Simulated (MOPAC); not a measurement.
**MNDOD run of C2H3B2Br (SMILES BrBB1C=C1)**

What is the adiabatic singlet–triplet gap of C2H3B2Br at MNDOD? 

The calculation is run with MOPAC 23.2.5.

6 further runs of the same task are left out: 1 that didn't finish, 5 set aside as unsound or not needed.

**1. The structure to begin with**

C2H3B2Br: 8 atoms, total charge 0, spin state singlet. As SMILES, `BrBB1C=C1`. Geometry: relaxed at GFN2-xTB. The run starts from this shape.

Bond lengths: Br1–B2 1.888 Å, B2–B3 1.601 Å, B3–C4 1.503 Å, B3–C5 1.503 Å, C4–C5 1.335 Å, B2–H6 1.179 Å, C4–H7 1.069 Å, C5–H8 1.068 Å. Some angles: Br1–B2–B3 120.7°, B2–B3–C4 154.7°, B2–B3–C5 152.5°, C4–B3–C5 52.7°, B3–C4–C5 63.7°, B3–C5–C4 63.6°, Br1–B2–H6 114.1°, B3–B2–H6 125.2°, B3–C4–H7 155.7°, C5–C4–H7 140.7°.

**2. An optimisation with harmonic vibrations at MNDOD**

Contents of mopac_ase.py:

```python
from ase.calculators.mopac import MOPAC
from ase.vibrations import Vibrations
from ase.optimize import BFGS
from ase import Atoms

atoms = Atoms(
    ['Br', 'B', 'B', 'C', 'C', 'H', 'H', 'H'],
    positions=[
        [-0.829120, 1.880460, 2.194110],
        [0.060280, 1.540020, 0.564350],
        [0.075450, 0.068070, -0.065690],
        [0.616830, -1.320250, -0.261330],
        [-0.534450, -1.040850, -0.877320],
        [0.566380, 2.490540, 0.084850],
        [1.311260, -2.121860, -0.130620],
        [-1.266640, -1.496140, -1.508350],
    ],
)
mopac = MOPAC(label="job", method="MNDOD", task="1SCF GRADIENTS SHIFT=1 ITRY=100 AUX(PRECISION=9) THREADS=1")
atoms.calc = mopac
opt = BFGS(atoms, trajectory="opt.traj")
done = opt.run(fmax=0.05, steps=80)
print("converged:", done)
epot = atoms.get_potential_energy()
print("energy / eV: %.6f" % epot)
print("dipole (e A):", atoms.get_dipole_moment().round(4))
homo, lumo = mopac.get_homo_lumo_levels()
print(f"HOMO {homo:.3f} eV, LUMO {lumo:.3f} eV, gap {lumo - homo:.3f} eV")
print("heat of formation (kcal/mol): %.4f" % (mopac.get_final_heat_of_formation() / 0.0433641153))
print("final positions (A):")
for atom in atoms:
    print(f"{atom.symbol:2s} {atom.x:11.6f} {atom.y:11.6f} {atom.z:11.6f}")
vib = Vibrations(atoms, name="vib", delta=0.01)
vib.run()
vib.summary()
```

Run with:

```console
export ASE_MOPAC_COMMAND="mopac PREFIX.mop > /dev/null 2>&1"
python mopac_ase.py
```

Log:

```text
Step          Energy          fmax
BFGS:    0         1.517242        2.523107
BFGS:    1         1.437861        1.974028
BFGS:    2         1.419297        1.764331
BFGS:    3         1.394110        0.421438
BFGS:    4         1.384972        0.356420
BFGS:    5         1.369464        0.428603
BFGS:    6         1.364530        0.259908
BFGS:    7         1.357968        0.211136
BFGS:    8         1.353601        0.260947
BFGS:    9         1.351275        0.151089
BFGS:   10         1.350814        0.052017
BFGS:   11         1.350616        0.062601
BFGS:   12         1.350334        0.103780
BFGS:   13         1.349987        0.109677
BFGS:   14         1.349717        0.060727
BFGS:   15         1.349557        0.037364
converged: True
energy / eV: 1.349557
dipole (e A): [ 0.0625 -0.3866 -0.2738]
HOMO -9.938 eV, LUMO 0.399 eV, gap 10.337 eV
heat of formation (kcal/mol): 31.1215
final positions (A):
Br   -0.814307    1.848177    2.178903
B     0.048545    1.495933    0.562826
B     0.044439    0.039300   -0.044423
C     0.636375   -1.285526   -0.230793
C    -0.558245   -1.001584   -0.877223
H     0.574776    2.387632    0.029775
H     1.361118   -2.058241   -0.092402
H    -1.292712   -1.425700   -1.526663
---------------------
  #    meV     cm^-1
---------------------
  0    1.0i      8.0i
  1    0.9i      7.0i
  2    0.0i      0.1i
  3    0.0       0.1
  4    0.0       0.2
  5    3.4      27.3
  6   14.6     117.9
  7   15.1     121.5
  8   34.3     276.7
  9   53.0     427.6
 10   86.5     697.9
 11  105.7     852.5
 12  109.3     881.8
 13  118.0     951.9
 14  125.5    1011.9
 15  127.2    1025.9
 16  130.6    1053.7
 17  135.9    1095.9
 18  145.4    1172.5
 19  167.4    1350.0
 20  233.5    1882.9
 21  361.8    2918.4
 22  438.3    3535.2
 23  440.2    3550.4
---------------------
Zero-point energy: 1.423 eV
```

The calculator wrote job.mop:

```
MNDOD 1SCF GRADIENTS SHIFT=1 ITRY=100 AUX(PRECISION=9) THREADS=1 DISP RELSCF=0.0001 
Title: ASE calculation

 Br -0.8143071723224926 1 1.848177031365488 1 2.1789034586927816 1
 B  0.04854522617152284 1 1.495933086652882 1 0.5628260968133576 1
 B  0.044438823070826285 1 0.03929974250422238 1 -0.04442338427934146 1
 C  0.6363747989292956 1 -1.2855261425354314 1 -0.2307931186207172 1
 C  -0.5582446922787897 1 -1.0015842886961717 1 -0.8772233941031743 1
 H  0.5747764170882034 1 2.3876316058482128 1 0.029775262655689163 1
 H  1.3611184877351945 1 -2.0582405516539777 1 -0.09240192788078279 1
 H  -1.2927118799699322 1 -1.4257004826793518 1 -1.5166629869262223 1
```

Run time: 4.8 s. Hardware: 1 thread of Arm Neoverse N1, shared host.

**3. The triplet, same level**

Contents of calc.py:

```python
from ase.calculators.mopac import MOPAC
from ase.vibrations import Vibrations
from ase.optimize import BFGS
from ase import Atoms

molecule = Atoms(
    ['Br', 'B', 'B', 'C', 'C', 'H', 'H', 'H'],
    positions=[
        [-0.829120, 1.880460, 2.194110],
        [0.060280, 1.540020, 0.564350],
        [0.075450, 0.068070, -0.065690],
        [0.616830, -1.320250, -0.261330],
        [-0.534450, -1.040850, -0.877320],
        [0.566380, 2.490540, 0.084850],
        [1.311260, -2.121860, -0.130620],
        [-1.266640, -1.496140, -1.508350],
    ],
)
pm = MOPAC(label="job", method="MNDOD", task="1SCF GRADIENTS ITRY=100 OPEN(2,2) SHIFT=1 THREADS=1 AUX(PRECISION=6) TRIPLET")
molecule.calc = pm
opt = BFGS(molecule, trajectory="opt.traj")
done = opt.run(fmax=0.05, steps=80)
print("converged:", done)
e = molecule.get_potential_energy()
print("energy / eV: %.6f" % e)
print("dipole (e A):", molecule.get_dipole_moment().round(4))
print("final positions (A):")
for atom in molecule:
    print(f"{atom.symbol:2s} {atom.x:11.6f} {atom.y:11.6f} {atom.z:11.6f}")
vib = Vibrations(molecule, name="vib", delta=0.01)
vib.run()
vib.summary()
```

Run with:

```console
export ASE_MOPAC_COMMAND="mopac PREFIX.mop > /dev/null 2>&1"
python calc.py
```

Log:

```text
Step          Energy          fmax
BFGS:    0         5.427691        2.038287
BFGS:    1         5.358074        1.862983
BFGS:    2         5.327686        1.641884
BFGS:    3         5.296803        0.578683
BFGS:    4         5.267155        0.729571
BFGS:    5         5.232083        1.191664
BFGS:    6         5.200416        1.098722
BFGS:    7         5.117698        1.775241
BFGS:    8         5.036101        1.455823
BFGS:    9         4.980744        2.104802
BFGS:   10         4.928149        0.655093
BFGS:   11         4.906803        0.361570
BFGS:   12         4.880153        0.506640
BFGS:   13         4.873316        0.277542
BFGS:   14         4.865789        0.240465
BFGS:   15         4.859783        0.356913
BFGS:   16         4.850235        0.455793
BFGS:   17         4.844624        0.288756
BFGS:   18         4.840761        0.178323
BFGS:   19         4.837245        0.243710
BFGS:   20         4.833908        0.302109
BFGS:   21         4.830913        0.233639
BFGS:   22         4.828642        0.175687
BFGS:   23         4.826965        0.217818
BFGS:   24         4.825274        0.236398
BFGS:   25         4.823710        0.158630
BFGS:   26         4.822848        0.062132
BFGS:   27         4.822451        0.058476
BFGS:   28         4.822090        0.091135
BFGS:   29         4.821452        0.135305
BFGS:   30         4.820303        0.157931
BFGS:   31         4.818746        0.137120
BFGS:   32         4.817445        0.092509
BFGS:   33         4.816777        0.056534
BFGS:   34         4.816484        0.060278
BFGS:   35         4.816202        0.059836
BFGS:   36         4.815780        0.068451
BFGS:   37         4.815184        0.088773
BFGS:   38         4.814300        0.130648
BFGS:   39         4.812972        0.152503
BFGS:   40         4.811142        0.165728
BFGS:   41         4.809199        0.159037
BFGS:   42         4.807882        0.107826
BFGS:   43         4.807348        0.058262
BFGS:   44         4.807146        0.040232
converged: True
energy / eV: 4.807146
dipole (e A): [-0.4081 -0.128  -0.0185]
final positions (A):
Br   -1.166123    1.948784    1.874927
B     0.284696    1.432201    0.840671
B     0.109784    0.029408    0.080520
C     0.691351   -1.254773   -0.315018
C    -0.591089   -0.951997   -0.751548
H     0.628200    2.163937   -0.029533
H     1.438425   -2.016213   -0.369706
H    -1.395324   -1.351321   -1.330382
---------------------
  #    meV     cm^-1
---------------------
  0    1.3i     10.1i
  1    0.9i      7.0i
  2    0.0i      0.1i
  3    0.0       0.1
  4    0.0       0.4
  5    2.5      19.8
  6    9.8      79.0
  7   12.2      98.7
  8   33.1     267.1
  9   41.2     331.9
 10   67.6     544.9
 11   82.0     661.5
 12   94.9     765.7
 13  105.8     853.2
 14  117.4     947.0
 15  125.8    1015.0
 16  127.9    1031.8
 17  128.3    1035.1
 18  147.0    1185.5
 19  161.1    1299.0
 20  231.2    1864.4
 21  335.9    2709.0
 22  438.5    3536.8
 23  440.3    3551.6
---------------------
Zero-point energy: 1.351 eV
```

The calculator wrote job.mop:

```
MNDOD 1SCF GRADIENTS ITRY=100 OPEN(2,2) SHIFT=1 THREADS=1 AUX(PRECISION=6) TRIPLET DISP RELSCF=0.0001 
Title: ASE calculation

 Br -1.1661233024116295 1 1.9487838031219236 1 1.8749271755555184 1
 B  0.28469638040261747 1 1.432201059847661 1 0.8406712880139853 1
 B  0.10978425772797137 1 0.029408312042174704 1 0.08052007118550344 1
 C  0.6913510010232754 1 -1.2547725041827786 1 -0.315018159297759 1
 C  -0.5910894633739753 1 -0.9519973880241889 1 -0.7515484803207481 1
 H  0.6281999358127126 1 2.163936648249047 1 -0.029533447452060838 1
 H  1.4384253029468588 1 -2.016212675548286 1 -0.3697056471016405 1
 H  -1.3953238910081946 1 -1.3513210984078894 1 -1.3203817486805376 1
```

It took 7.8 s on 1 thread of Arm Neoverse N1, shared host.

**4. Results**

Level: MNDOD.

| quantity | value |
| --- | --- |
| singlet: heat of formation | 31.1 kcal/mol |
| triplet: heat of formation | 110.9 kcal/mol |
| adiabatic energy of the triplet above the singlet (no zero-point term) | 3.458 eV |

The adiabatic energy of the triplet above the singlet (no zero-point term) is 3.46 eV (334 kJ/mol).
